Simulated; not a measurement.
# H₂ on a two-dimensional sheet of GaSb of the honeycomb type: a line through a two-coordinate scan

Aim: follow the energy of H₂ on a two-dimensional sheet of GaSb of the honeycomb type (2 atoms of substrate and one adsorbate in a 1 × 1 cell) along one coordinate, height of the H2 axis above the plane of Ga1, with the other held at distance H3-H4 = 0.750 Å.

Program: an electronic-structure code. Level of theory: DFT PBE+D3(BJ), scalar-relativistic, plane waves, PAW. These are calculated values, not measurements.

11 further runs of the same task are left out: 11 set aside as unsound or not needed.

### 1 Starting point

It takes space group Cm (No. 8, monoclinic). The conventional cell has a = 7.533 Å, b = 4.349 Å, c = 18.705 Å, α = 90.00°, β = 90.00°, γ = 90.00°. Around Ga (site symmetry m) lie 1 H at 1.17 Å. Around Sb (site symmetry m) lie 1 H at 1.72 Å. H (site symmetry m) has 1 H at 0.75 Å as nearest neighbours.

Structure file:

```
CELL_PARAMETERS angstrom
4.34917 0.00000 0.00000
-2.17458 3.76649 0.00000
0.00000 0.00000 18.70515
ATOMIC_POSITIONS crystal
Ga 0.33333 0.66667 0.25154
Sb 0.66667 0.33333 0.21384
H 0.09956 0.54978 0.29271
H 0.90044 0.45022 0.29271
```

This is the geometry of the first run shown, built on a cell relaxed beforehand with the same method.

### 2 Plan of the line

Atoms count from 1 in the order of the input.

H2 lies flat over one site of a rigid substrate while its bond length and height are varied.

The axes are (1) distance H3-H4: 8 values from 0.650 to 2.542 Å; (2) height of the H2 axis above the plane of Ga1: 9 values from 0.45 to 3.60 Å.

Nothing else is relaxed. Points are written as (first, second).

### 3 The run at (0.750 Å, 0.77 Å)

A dipole layer in the vacuum cancels the field that periodic copies would set up if the slab's two faces differ.

input.yaml

```yaml
crystal:
  lattice:
    - [4.3491655207, 0.0, 0.0]
    - [-2.1745827604, 3.7664878262, 0.0]
    - [0.0, 0.0, 18.7051453226]
  atoms:
    - { symbol: Ga, position: [0.3333333333, 0.6666666667, 0.2515428371] }
    - { symbol: Sb, position: [0.6666666667, 0.3333333333, 0.2138449037] }
    - { symbol: H, position: [0.0995622493, 0.5497815216, 0.292707981] }
    - { symbol: H, position: [-0.0995622493, 0.4502184784, 0.292707981] }
basis:
  ecutwfc: 420
kpoints:
  mp_grid: { grid: [6, 6, 1] }
hamiltonian:
  xc: pbe
  pseudopotentials: { kind: paw, paw: { folder: soft_1 } }
  dispersion: d3bj
scf:
  occupations: { method: gaussian, width: 0.05 }
output:
  forces: true
  eigenvalues: true
efield:
  axis: 3
  dipole_correction: true
  ramp_width: 0.04
```

Launch:

```console
$ dft run input.yaml --threads 1 --pin off --max-ram 3072MiB --backend cpu --events-out ev --progress --plain --runs-dir out
```

Log, cut to the lines that bear on the results:

```text
Warning: the atoms were moved onto the symmetric positions of the space group found under crystal.symmetry.tolerance 1.0e-5 (fractional; no operation is sought that the atoms, as they stand in a round, miss by more than twice it, and no atom is moved by as much as it), and the run uses [...]
Warning: RAYON_NUM_THREADS=1 ignored (pool sized by the plan → 1); use --threads N
[...]
Pseudopotentials: kind: paw
Pseudopotential: Ga, paw, valence charge 13, recommended cutoff 420 eV (normal), <dir>
Pseudopotential: Sb, paw, valence charge 15, recommended cutoff 420 eV (normal), <dir>
Pseudopotential: H, paw, valence charge 1, recommended cutoff 420 eV (normal), <dir>
Functional definition: PBE
[...]
Crystal: 4 atoms, lattice volume = 306.410 Å³
Basis set: ecut = 420 eV, 6021 PW (Γ), exchange–correlation on 60×60×256 points (8 copies of the dense FFT grid, shifted against one another)
Bands: 19, of which v1, the nominal top of the filled ones, is band 15 counted from 1 (14 counted from 0)
Symmetry: 2 space group operations
Space group: Cm (ITA 8), of the structure as read, at distance tolerance 6.7e-5 Å
k-points: 13 of 36 (time reversal used)
[...]
SCF iter   1: F=—  HF=-10294.580796 eV  |F-HF|=—  |Δ(HF+E_count)|=         —  Δρ=3.39e-2  dr2=3.30e0  ethr=3.10e-3  p=-0.000 e·Å  D=-3.13e-6 V/Å  ΔV_dip=0.00 eV  dr2_dipole=1.76e-2  V_vac-E_F(+/−)=5.57/5.57 eV  ⟨swp⟩=7.2  Hψ=1521  notcnv=0
[...]
SCF iter   9: F=-10293.534931 eV  HF=-10293.534931 eV  |F-HF|=4.46e-8  |Δ(HF+E_count)|=   4.08e-7  Δρ=2.98e-6  dr2=2.06e-8  ethr=3.33e-10  p=0.077 e·Å  D=4.57e-2 V/Å  ΔV_dip=-0.85 eV  dr2_dipole=2.84e-11  V_vac-E_F(+/−)=3.38/4.23 eV  ⟨swp⟩=9.0  Hψ=1409  notcnv=0
[...]
SCF converged after 9 iterations
Free energy (F): -10293.534931 eV
[...]
E sigma→0 (E₀):  -10293.534931 eV
Entropy (-TS):   -0.000000 eV (-0.000 meV/atom)
Fermi energy:    -1.426216 eV
Dipole field:    D = 0.045678 V/Å  (p = 0.077349 e·Å, saw-weighted, corrected)
Work function:   Φ+ = 3.3768 eV   Φ− = 4.2313 eV
Levels:          The Fermi level and band energies are counted from a zero that moves with the ramp; work functions are not
[...]
--- Forces (eV/Å), atoms counted from 1 ---
  atom   1  Ga    10.74997188     6.20649916    -9.35335133
  atom   2  Sb    -3.25340518    -1.87835436    -3.55213801
  atom   3  H     -3.22264173    -1.86059307    11.19286425
  atom   4  H     -4.27391758    -2.46754746     1.71263512
[...]
--- Band table (eV; the first three rows and the last of 13) ---
  k-point 0: bands = ["-30.4442", "-30.3760", "-30.3615", "-30.3022", "-30.2964", "-18.7498", "-17.4979", "-17.4590", "-17.2128", "-17.1645", "-14.7775", "-9.5568", "-4.1632", "-3.1138", "-2.4990", "-0.6839", "0.7513", "1.0468", "1.9450"]
[...]
```

Wall time 9.9 s (1 thread of Arm Neoverse V1, shared host); peak memory 0.43 GiB.

Read from this run: gap on the mesh 0.35 eV (a mesh can miss band crossings, so it may be none); dipole along +c 0.077 e·Å per cell.

### 4 Point (0.750 Å, 1.73 Å)

Changes to input.yaml since step 3:

```diff
@@ -8,4 +8,4 @@
     - { symbol: Sb, position: [0.6666666667, 0.3333333333, 0.2138449037] }
-    - { symbol: H, position: [0.0995622493, 0.5497815216, 0.292707981] }
-    - { symbol: H, position: [-0.0995622493, 0.4502184784, 0.292707981] }
+    - { symbol: H, position: [0.0995622493, 0.5497815216, 0.3440307579] }
+    - { symbol: H, position: [-0.0995622493, 0.4502184784, 0.3440307579] }
 basis:
```

Launch:

```console
$ dft run input.yaml --threads 1 --pin off --max-ram 3072MiB --backend cpu --events-out ev --progress --plain --runs-dir out
```

Log, cut to the lines that bear on the results:

```text
[...]
SCF converged after 9 iterations
Free energy (F): -10298.405939 eV
[...]
E sigma→0 (E₀):  -10298.405939 eV
Fermi energy:    -1.971549 eV
Dipole field:    D = 0.068742 V/Å  (p = 0.116403 e·Å, saw-weighted, corrected)
Work function:   Φ+ = 3.7746 eV   Φ− = 5.0604 eV
Levels:          The Fermi level and band energies are counted from a zero that moves with the ramp; work functions are not
[...]
--- Forces (eV/Å), atoms counted from 1 ---
  atom   1  Ga     0.45029816     0.25997977    -0.72964904
  atom   2  Sb    -0.63928299    -0.36909020    -1.04294892
  atom   3  H      0.49724029     0.28708181     1.27697932
  atom   4  H     -0.30824778    -0.17796694     0.49561369
[...]
--- Band table (eV; the first three rows and the last of 13) ---
  k-point 0: bands = ["-30.3239", "-30.3148", "-30.2400", "-30.2277", "-30.2182", "-17.0247", "-16.9582", "-16.9487", "-16.8735", "-16.8463", "-12.6664", "-9.6785", "-3.9776", "-2.3709", "-2.2849", "-1.6967", "1.1914", "1.6486", "1.6880"]
[...]
```

Run time: 9.9 s. Hardware: 1 thread of Arm Neoverse V1, shared host; peak memory 0.43 GiB.

Read from this run: gap on the mesh 0.56 eV (a mesh can miss band crossings, so it may be none); dipole along +c 0.116 e·Å per cell.

### 5 The run at (0.750 Å, 2.05 Å)

Changes to input.yaml since step 4:

```diff
@@ -8,4 +8,4 @@
     - { symbol: Sb, position: [0.6666666667, 0.3333333333, 0.2138449037] }
-    - { symbol: H, position: [0.0995622493, 0.5497815216, 0.3440307579] }
-    - { symbol: H, position: [-0.0995622493, 0.4502184784, 0.3440307579] }
+    - { symbol: H, position: [0.0995622493, 0.5497815216, 0.3611383502] }
+    - { symbol: H, position: [-0.0995622493, 0.4502184784, 0.3611383502] }
 basis:
```

Launch:

```console
$ dft run input.yaml --threads 1 --pin off --max-ram 3072MiB --backend cpu --events-out ev --progress --plain --runs-dir out
```

Log:

```text
[... 39 lines left out ...]
SCF 1 converged in 9 iterations: F = -10298.832647 eV  dr2 = 7.87e-9
SCF converged after 9 iterations
Free energy (F): -10298.832647 eV
Harris-Foulkes:  -10298.832647 eV  (|F-HF|=6.27e-9)
Internal energy: -10298.832647 eV  (E = F + TS)
E sigma→0 (E₀):  -10298.832647 eV
Fermi energy:    -1.910286 eV
Dipole field:    D = 0.060061 V/Å  (p = 0.101703 e·Å, saw-weighted, corrected)
Work function:   Φ+ = 3.7874 eV   Φ− = 4.9109 eV
Levels:          The Fermi level and band energies are counted from a zero that moves with the ramp; work functions are not
--- Per-component energies (eV) ---
  E_band       = -539.470481
  E_kinetic    = 301.211146
  E_local      = -14534.365344  (includes V_loc(G=0)·N_el)
  E_nonlocal   = 296.479944
  E_hartree    = 7162.404765
  E_xc         = -178.687679
  E_vxc        = -167.766350  (∫ρ·V_xc dr)
  E_paw        = -6534.150821  (= ΣΔE_a)
  E_vpaw       = -761.443999  (= ΣTr[D̂ρ^β])
  E_aug_tail   = -0.002044  (compensation charges beyond the density's cutoff)
  E_efield     = 0.003054  (sawtooth field / dipole correction)
  E_vefield    = 1.606733  (∫n·V_field dr)
  E_ewald      = 3188.642438
  E_disp       = -0.368105  (pairwise vdW)
  E_smearing   = -0.000000  (= −TS)
  E_closure    = -0.000000  (closes the sum)
  Σ components = -10298.832647   (vs F -10298.832647, Δ=0.00e0)
--- Forces (eV/Å), atoms counted from 1 ---
  atom   1  Ga     0.21368795     0.12337279    -0.40910149
  atom   2  Sb    -0.32928819    -0.19011463    -0.54922262
  atom   3  H      0.20840282     0.12032142     0.64921188
  atom   4  H     -0.09279157    -0.05357324     0.30912695
  max |Σ_I F_I| component: 1.47e-5 eV/Å
--- Band table (eV; the first three rows and the last of 13) ---
  k-point 0: bands = ["-30.3166", "-30.3088", "-30.2533", "-30.2413", "-30.2371", "-16.9367", "-16.8784", "-16.8687", "-16.8026", "-16.7869", "-12.3889", "-9.2601", "-4.2924", "-2.3316", "-2.3127", "-1.5078", "1.4052", "1.5460", "1.7802"]
  k-point 1: bands = ["-30.3167", "-30.3080", "-30.2531", "-30.2414", "-30.2368", "-16.9324", "-16.8816", "-16.8697", "-16.8005", "-16.7867", "-12.1485", "-9.2169", "-5.0649", "-3.3777", "-2.7410", "-0.2972", "1.0478", "1.7923", "2.1463"]
  k-point 2: bands = ["-30.3169", "-30.3062", "-30.2527", "-30.2418", "-30.2361", "-16.9240", "-16.8884", "-16.8712", "-16.8014", "-16.7812", "-11.5036", "-9.1569", "-6.9185", "-3.4368", "-2.9769", "-0.7938", "0.3008", "2.3800", "3.1143"]
  k-point 12: bands = ["-30.3131", "-30.3098", "-30.2523", "-30.2406", "-30.2367", "-16.9156", "-16.8836", "-16.8773", "-16.8176", "-16.7704", "-10.8295", "-9.5698", "-7.5099", "-3.6877", "-3.1523", "-0.7673", "-0.0718", "2.1011", "3.9375"]
```

Wall time 9.7 s (1 thread of Arm Neoverse V1, shared host); peak memory 0.43 GiB.

This gives gap on the mesh 0.80 eV; ionisation potential 4.19 eV (top face), 5.31 eV (bottom face); electron affinity 3.38 eV (top face), 4.51 eV (bottom face); dipole along +c 0.102 e·Å per cell.

### 6 Point (0.750 Å, 2.60 Å)

Changes to input.yaml since step 5:

```diff
@@ -8,4 +8,4 @@
     - { symbol: Sb, position: [0.6666666667, 0.3333333333, 0.2138449037] }
-    - { symbol: H, position: [0.0995622493, 0.5497815216, 0.3611383502] }
-    - { symbol: H, position: [-0.0995622493, 0.4502184784, 0.3611383502] }
+    - { symbol: H, position: [0.0995622493, 0.5497815216, 0.3905420245] }
+    - { symbol: H, position: [-0.0995622493, 0.4502184784, 0.3905420245] }
 basis:
```

Launch:

```console
$ dft run input.yaml --threads 1 --pin off --max-ram 3072MiB --backend cpu --events-out ev --progress --plain --runs-dir out
```

Log, cut to the lines that bear on the results:

```text
Warning: the atoms were moved onto the symmetric positions of the space group found under crystal.symmetry.tolerance 1.0e-5 (fractional; no operation is sought that the atoms, as they stand in a round, miss by more than twice it, and no atom is moved by as much as it), and the run uses [...]
Warning: RAYON_NUM_THREADS=1 ignored (pool sized by the plan → 1); use --threads N
[...]
[... 5 set-up lines as earlier in the session ...]
[...]
Crystal: 4 atoms, lattice volume = 306.410 Å³
Basis set: ecut = 420 eV, 6021 PW (Γ), exchange–correlation on 60×60×256 points (8 copies of the dense FFT grid, shifted against one another)
Bands: 19, of which v1, the nominal top of the filled ones, is band 15 counted from 1 (14 counted from 0)
[... 1 set-up line as earlier in the session ...]
[...]
SCF iter   9: F=-10299.136839 eV  HF=-10299.136839 eV  |F-HF|=2.32e-8  |Δ(HF+E_count)|=   3.01e-7  Δρ=2.34e-6  dr2=1.54e-8  ethr=3.33e-10  p=0.073 e·Å  D=4.33e-2 V/Å  ΔV_dip=-0.81 eV  dr2_dipole=1.19e-10  V_vac-E_F(+/−)=3.93/4.74 eV  ⟨swp⟩=8.9  Hψ=1425  notcnv=0
[...]
SCF converged after 9 iterations
Free energy (F): -10299.136839 eV
[...]
E sigma→0 (E₀):  -10299.136839 eV
Fermi energy:    -1.900658 eV
Dipole field:    D = 0.043332 V/Å  (p = 0.073375 e·Å, saw-weighted, corrected)
Work function:   Φ+ = 3.9298 eV   Φ− = 4.7404 eV
Levels:          The Fermi level and band energies are counted from a zero that moves with the ramp; work functions are not
[...]
--- Forces (eV/Å), atoms counted from 1 ---
  atom   1  Ga     0.05232182     0.03020802    -0.11946048
  atom   2  Sb    -0.09367807    -0.05408506    -0.14419961
  atom   3  H      0.07382623     0.04262360     0.18867000
  atom   4  H     -0.03247554    -0.01874976     0.07501756
[...]
--- Band table (eV; the first three rows and the last of 13) ---
  k-point 0: bands = ["-30.3784", "-30.3746", "-30.3323", "-30.3260", "-30.3259", "-16.9325", "-16.8758", "-16.8720", "-16.8072", "-16.8028", "-12.3104", "-8.7223", "-4.7000", "-2.3607", "-2.3588", "-1.4436", "1.1600", "1.6858", "1.8303"]
[...]
```

Wall time 10 s (1 thread of Arm Neoverse V1, shared host); peak memory 0.43 GiB.

This gives gap on the mesh 0.92 eV; ionisation potential 4.39 eV (top face), 5.20 eV (bottom face); electron affinity 3.47 eV (top face), 4.28 eV (bottom face); dipole along +c 0.073 e·Å per cell.

### 7 Grid point (0.750 Å, 3.00 Å)

Changes to input.yaml since step 6:

```diff
@@ -8,4 +8,4 @@
     - { symbol: Sb, position: [0.6666666667, 0.3333333333, 0.2138449037] }
-    - { symbol: H, position: [0.0995622493, 0.5497815216, 0.3905420245] }
-    - { symbol: H, position: [-0.0995622493, 0.4502184784, 0.3905420245] }
+    - { symbol: H, position: [0.0995622493, 0.5497815216, 0.4119265149] }
+    - { symbol: H, position: [-0.0995622493, 0.4502184784, 0.4119265149] }
 basis:
@@ -23,2 +23,6 @@
   eigenvalues: true
+  write_density: true
+  write_potential: true
+  elf: true
+  volumetric_format: npy
 efield:
```

Launch:

```console
$ dft run input.yaml --threads 1 --pin off --max-ram 3072MiB --backend cpu --events-out ev --progress --plain --runs-dir out
```

Log, cut to the lines that bear on the results:

```text
[...]
WARN: The output density's exchange-correlation potential varies sharply where the density is thin. Do not read a vacuum level from v_tot or v_xc, or from such a field of the output density. On a cell that repeats whose density bears no net charge and no dipole along the vacuum's axis use [...]
SCF converged after 9 iterations
Free energy (F): -10299.198996 eV
[...]
E sigma→0 (E₀):  -10299.198996 eV
Fermi energy:    -1.927894 eV
Dipole field:    D = 0.034936 V/Å  (p = 0.059158 e·Å, saw-weighted, corrected)
Work function:   Φ+ = 4.0373 eV   Φ− = 4.6907 eV
Levels:          The Fermi level and band energies are counted from a zero that moves with the ramp; work functions are not
[...]
--- Forces (eV/Å), atoms counted from 1 ---
  atom   1  Ga     0.01492135     0.00861484    -0.03155430
  atom   2  Sb    -0.03387401    -0.01955717    -0.04383102
  atom   3  H      0.05483955     0.03166163     0.06745571
  atom   4  H     -0.03590205    -0.02072806     0.00796672
[...]
--- Band table (eV; the first three rows and the last of 13) ---
  k-point 0: bands = ["-30.4249", "-30.4232", "-30.3841", "-30.3804", "-30.3796", "-16.9603", "-16.9038", "-16.9024", "-16.8377", "-16.8362", "-12.3318", "-8.5181", "-4.8507", "-2.3961", "-2.3950", "-1.4621", "0.9256", "1.7775", "1.8168"]
[...]
```

Wall time 11 s (1 thread of Arm Neoverse V1, shared host); peak memory 0.43 GiB.

This gives gap on the mesh 0.93 eV; ionisation potential 4.50 eV (top face), 5.16 eV (bottom face); electron affinity 3.57 eV (top face), 4.22 eV (bottom face); dipole along +c 0.059 e·Å per cell.

The maps below are laid out on this run's own conventional cell (a, b, c = 7.533, 4.349, 18.705 Å).

Density in a lattice plane of the grid's cell (edges 7.53 and 18.71 Å, at 0.000 of the third edge), which holds Ga and Sb and H.

Values in e/Å³, 12 rows by 6 columns:
```
 0.00  0.00  0.00  0.00  0.00  0.00
 0.00  0.00  0.00  0.00  0.00  0.00
 0.00  0.00  0.00  0.00  0.00  0.00
 0.00  0.00  0.00  0.00  0.00  0.00
 0.00  0.00  0.00  0.00  0.00  0.00
 0.00  0.00  0.00  0.01  0.00  0.00
 0.00  0.00  0.05  1.65  0.05  0.00
 0.00  0.01  0.02  0.03  0.04  0.02
 0.02  0.17  2.71  0.38 39.69  0.16
 0.01  0.11  0.92  0.13  0.04  0.03
 0.00  0.00  0.01  0.00 -0.01  0.00
 0.00  0.00  0.00  0.00 -0.01  0.00
```
Columns run along the first of these edges and rows up along the second, over one cell in 6 and 12 even steps from the bottom left corner. Atoms in the plane (fractional): Ga at (0.67, 0.25), Sb at (0.33, 0.21), H at (0.55, 0.41), H at (0.45, 0.41).

ELF in the same plane.

Ten even steps from '0' (0.00) to '9' (1.00):
```
0000000000
0000000000
0000000000
0000000000
0000000000
0000000000
0000000000
0000000000
0000131000
0001999100
0007999700
0004999300
0000010000
0035452230
0142360031
0240162220
0176761000
0046620000
0001100000
0000000000
```
Columns run along the first of these edges and rows up along the second, over one cell in 10 and 20 even steps from the bottom left corner. Atoms in the plane (fractional): Ga at (0.67, 0.25), Sb at (0.33, 0.21), H at (0.55, 0.41), H at (0.45, 0.41).

Both are smooth fields of the valence electrons: close to the nuclei they are not physical.

The highest ELF values outside the cores: 1.00 beside H, off the lines to its neighbours, 1.2 Å from H; 1.00 outside the outer layer, 1.1 Å from H; 1.00 at H.

(Continued in part 2 of 2.)
